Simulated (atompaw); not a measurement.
# Pseudopotential generation for Be: PAW (atompaw), LDA (PW92)

Task: generate the file, and judge it by its logarithmic derivatives, its ghosts and its cutoff.

Method: atompaw 4.2.0.5, LDA (PW92), scalar-relativistic.

**1. Settings**

Typed settings, in words:

```
element                 : beryllium (Be, Z = 4)
type                    : PAW
frozen core             : [He]
valence charge          : 2
reference configuration : 2s2 2p0
partial waves           : 2s (bound): rc 3.00 bohr; 2s channel at 0.05 Ry: rc 3.00 bohr; 2p (bound, empty): rc 3.00 bohr; 2p channel at 0.65 Ry: rc 3.00 bohr; 3d channel at 0.4 Ry: rc 3.00 bohr; 3d channel at 2.65 Ry: rc 3.00 bohr
local potential         : troulliermartins scheme with l = 3 at 0 Ry, radius 2.80 bohr
core correction         : smooth core density matched at 2.80 bohr
augmentation charge     : sinc compensation charge, radius 2.02 bohr; PAW radius 3.00 bohr; waves and projectors: custom rrkj gramschmidtortho
```

The nodes and maxima of the atom's own shells, from an earlier all-electron run, set the scale for the radii.

All-electron outer shells of the reference configuration (LDA (PW92), scalar-relativistic, ld1.x):

```json
{"shell": "1s", "level (eV)": "-104.95", "outermost node (bohr)": "–", "outermost maximum (bohr)": "0.27"}
{"shell": "2s", "level (eV)": "-5.60", "outermost node (bohr)": "0.60", "outermost maximum (bohr)": "2.04"}
{"shell": "2p", "level (eV)": "-2.10", "outermost node (bohr)": "–", "outermost maximum (bohr)": "2.28"}
```

**2. Generating the potential**

Contents of Be.input:

```
Be 4
LDA-PW scalarrelativistic loggrid 1500 logderivrange -2 5 176
2 2 0 0 0 0
2 1 0
0 0 0
c
v
v
2
3.00 2.02 2.80 2.80
y
0.05
n
y
0.65
n
y
0.4
y
2.65
n
custom rrkj gramschmidtortho sinc
3 0 troulliermartins
3.00
3.00
3.00
3.00
3.00
3.00
PWSCFOUT
UPFDX 0.0125d0 UPFXMIN -7.d0 UPFZMESH 4.d0
END
```

Command:

```bash
$ atompaw < Be.input > Be.log
```

Output in the file Be (summary file):

```text
 Completed calculations for Be (AE)

 Exchange-correlation type: LDA, Perdew-Wang correlation

 Radial integration grid is logarithmic 
 r0 =   1.7861479E-03 h =   7.1445917E-03   n =      1500 rmax =   8.0000000E+01

 Scalar relativistic calculation

 AEatom converged in  20 iterations
   nz     =   4.00
   delta  =       7.770526281868E-17

 All Electron Orbital energies:         
  n  l      occupancy      energy
  1  0      2.0000000E+00 -7.7134381E+00
  2  0      2.0000000E+00 -4.1160694E-01
  2  1      0.0000000E+00 -1.5434880E-01

 Total energy
   Total                    :      -28.89860262907553

 ---
 Completed calculations for Be (SC)

 Exchange-correlation type: LDA, Perdew-Wang correlation

 Radial integration grid is logarithmic 
 r0 =   1.7861479E-03 h =   7.1445917E-03   n =      1500 rmax =   8.0000000E+01

 Scalar relativistic calculation

 SCatom converged in   1 iterations
   nz     =   4.00
   delta  =       1.746038343908E-18

 Valence Electron Orbital energies:         
  n  l      occupancy      energy
   2  0      2.0000000E+00 -4.1160694E-01
   2  1      0.0000000E+00 -1.5434880E-01

 Total energy
   Total                    :      -28.89860262905014
   Valence                  :       -6.13858559484321

 PAW parameters: 
       lmax =            2
         rc =    3.0104459872666647     
        irc =         1041
   rc_shape =    2.0316536368672788     
    rc_vloc =    2.8027424307812043     
    rc_core =    2.8027424307812043     
   Vloc: Norm-conserving Troullier-Martins with l= 3;e=   0.0000E+00
   Projector type: RRKJ pseudization + Gram-Schmidt ortho.
   Sinc^2 compensation charge shape zeroed at   2.0317E+00

 Number of basis functions     6
 No.   n  nodes  l      Energy         Cp coeff         Occ
  1    2    1    0   -0.4116069E+00  0.1000000E+01  0.2000000E+01
  2  999    2    0    0.5000000E-01  0.1580511E-01  0.0000000E+00
  3    2    0    1   -0.1543488E+00  0.1000000E+01  0.0000000E+00
  4  999    1    1    0.6500000E+00  0.3741423E+00  0.0000000E+00
  5  999    0    2    0.4000000E+00  0.1000000E+01  0.0000000E+00
  6  999    1    2    0.2650000E+01 -0.3781895E+00  0.0000000E+00

 Eigenvalues of overlap operator (in the basis of projectors):
    1        5.53591464E-03
    2        2.66080923E-02
    3        1.55464278E-01
    4        1.19291392E+00
    5        4.02259028E+00
    6        4.28218647E+01

 Orbital leakage outside PAW augmentation regions
   orb  is_core?  %out_of_sphere
   1 0    T           0.00
   2 0    F          31.20
   2 1    F          46.75

 Summary of PAW energies
   Total valence energy     :     -6.13858667028949
   Smooth energy            :      1.39991294324822
   One center               :     -7.53849961353771
   Smooth kinetic           :      0.75752199216726
   Vloc energy              :      0.25651991142164
   Smooth exch-corr         :     -0.95006320128041
   One-center xc            :     -4.07926146183117

  Detected negative values for pseudo core + nhat
    which may cause trouble 
  Please try reducing rc_core and or adjusting compensation charge shape
```

It took 0.33 s on 1 thread of Intel Xeon 6975P-C, shared host.

All-electron and pseudo partial waves u(r) = r·R(r), from the program's wave files:

```
r (bohr)    2s AE   2s PS   2p AE   2p PS
   0.115  -0.2131  0.0688  0.0164  0.0041
   0.231  -0.2550  0.1373  0.0541  0.0163
   0.346  -0.2097  0.2034  0.1009  0.0361
   0.462  -0.1225  0.2675  0.1512  0.0629
   0.577  -0.0199  0.3277  0.2008  0.0955
   0.692   0.0849  0.3838  0.2480  0.1328
   0.808   0.1853  0.4358  0.2921  0.1739
   0.923   0.2757  0.4823  0.3321  0.2168
   1.038   0.3552  0.5233  0.3680  0.2604
   1.154   0.4240  0.5589  0.4003  0.3038
   1.269   0.4810  0.5884  0.4283  0.3450
   1.385   0.5279  0.6124  0.4528  0.3836
   1.500   0.5645  0.6305  0.4732  0.4182
   1.615   0.5922  0.6432  0.4902  0.4483
   1.731   0.6120  0.6508  0.5039  0.4738
   1.846   0.6245  0.6537  0.5144  0.4942
   1.962   0.6308  0.6523  0.5221  0.5097
   2.077   0.6318  0.6472  0.5272  0.5204
   2.192   0.6282  0.6388  0.5298  0.5269
   2.308   0.6206  0.6276  0.5304  0.5297
   2.423   0.6100  0.6142  0.5290  0.5294
   2.538   0.5967  0.5990  0.5260  0.5266
   2.654   0.5812  0.5822  0.5214  0.5219
   2.769   0.5641  0.5645  0.5156  0.5158
   2.885   0.5456  0.5457  0.5086  0.5086
   3.000   0.5264  0.5264  0.5006  0.5006
```

**3. Scattering by logarithmic derivatives**

Taken from the files of the generation run. The phase is arctan(r·u′/u) with u = r·R, unwrapped, with energies in Ry. A pole is an energy at which the radial function vanishes at the test radius. The pseudo phase is shifted by a multiple of π to meet the all-electron one at the reference energy. Levels narrower than the energy grid can be missing from the poles. The last column is the largest difference on the grid between −1 and +1 Ry.

| channel | radius (bohr) | reference (Ry) | poles AE | poles PS | window around the reference with phases within 0.05 rad (Ry) | largest difference near zero (rad) |
| --- | --- | --- | --- | --- | --- | --- |
| s | 3.01 | -0.41 | 0.21, 4.60 | 0.21, 3.62 | below 1.6 | 0.002 |
| p | 3.01 | -0.15 | 0.46, 4.01 | 0.46, 4.12 | the whole range | 0.000 |
| d | 3.01 | 0.40 | 2.41 | 2.41 | below 4.1 | 0.000 |

Phases (rad) along the scan:

```
E (Ry)    s AE    s PS    p AE    p PS
 -2.00   1.289   1.289   1.317   1.317
 -1.52   1.218   1.217   1.270   1.270
 -1.04   1.038   1.037   1.181   1.181
 -0.56  -0.050  -0.050   0.916   0.916
 -0.08  -1.402  -1.402  -0.773  -0.773
  0.40  -1.636  -1.636  -1.539  -1.539
  0.88  -1.769  -1.771  -1.743  -1.743
  1.36  -1.942  -1.957  -1.968  -1.968
  1.84  -2.414  -2.589  -2.730  -2.722
  2.32  -3.813  -4.122  -4.152  -4.142
  2.80  -4.377  -4.514  -4.493  -4.486
  3.28  -4.546  -4.650  -4.615  -4.608
  3.76  -4.628  -4.736  -4.684  -4.675
  4.24  -4.681  -4.821  -4.736  -4.724
  4.72  -4.722  -4.956  -4.784  -4.765
```

**4. Cutoff and ghost test in a Bessel basis**

A separate test, outside the generator: the pseudo-atom's Hamiltonian at the reference potential is diagonalised in spherical Bessel functions j_l(qr) that vanish at 20 bohr, with q² up to the cutoff.

All-electron valence levels (Ry): 2s -0.4116, 2p -0.1543. The lowest levels of each channel (Ry) by cutoff; the last column sums, over occupied levels, occupation times the distance from the level at 400 Ry. A positive value at high cutoff is not a bound level.

```
cutoff (Ry)     s #1     p #1    d #1    f #1  Σ f·Δε (mRy)
          6  -0.4116  -0.1535  0.0662  0.1140           0.1
          8  -0.4116  -0.1542  0.0662  0.1140           0.0
         10  -0.4116  -0.1543  0.0662  0.1140           0.0
        400  -0.4116  -0.1543  0.0662  0.1140           0.0
```

The sum stays within 10 mRy from 6 Ry or less and within 1 mRy from 6 Ry or less. The sum leaves out empty levels, which can need more. Ghost test: no level below the all-electron spectrum of its channel (s, p, d, f tested).

**5. Outcome**

| quantity | value |
| --- | --- |
| cutoffs for 10 and 1 mRy, occupied levels | 6 Ry or less and 6 Ry or less |
| bound ghosts | none found |
| largest phase difference near zero energy, channels read | 0.002 rad |
| lowest eigenvalue of the overlap (Bessel basis) | 0.238 (d) |
| share of valence orbitals outside the PAW sphere | 2s 31 %, 2p 47 % |
| UPF file | not written |

The potential is soft on the atom at that tolerance: the looser tolerance needs 6 Ry or less. No bound ghost shows below the valence levels. Near zero energy the phases of the channels with partial waves agree within 0.002 rad. The pseudo core plus compensation charge is negative at some radii, so no UPF file was written. These are tests on the free atom; a crystal test is still owed.
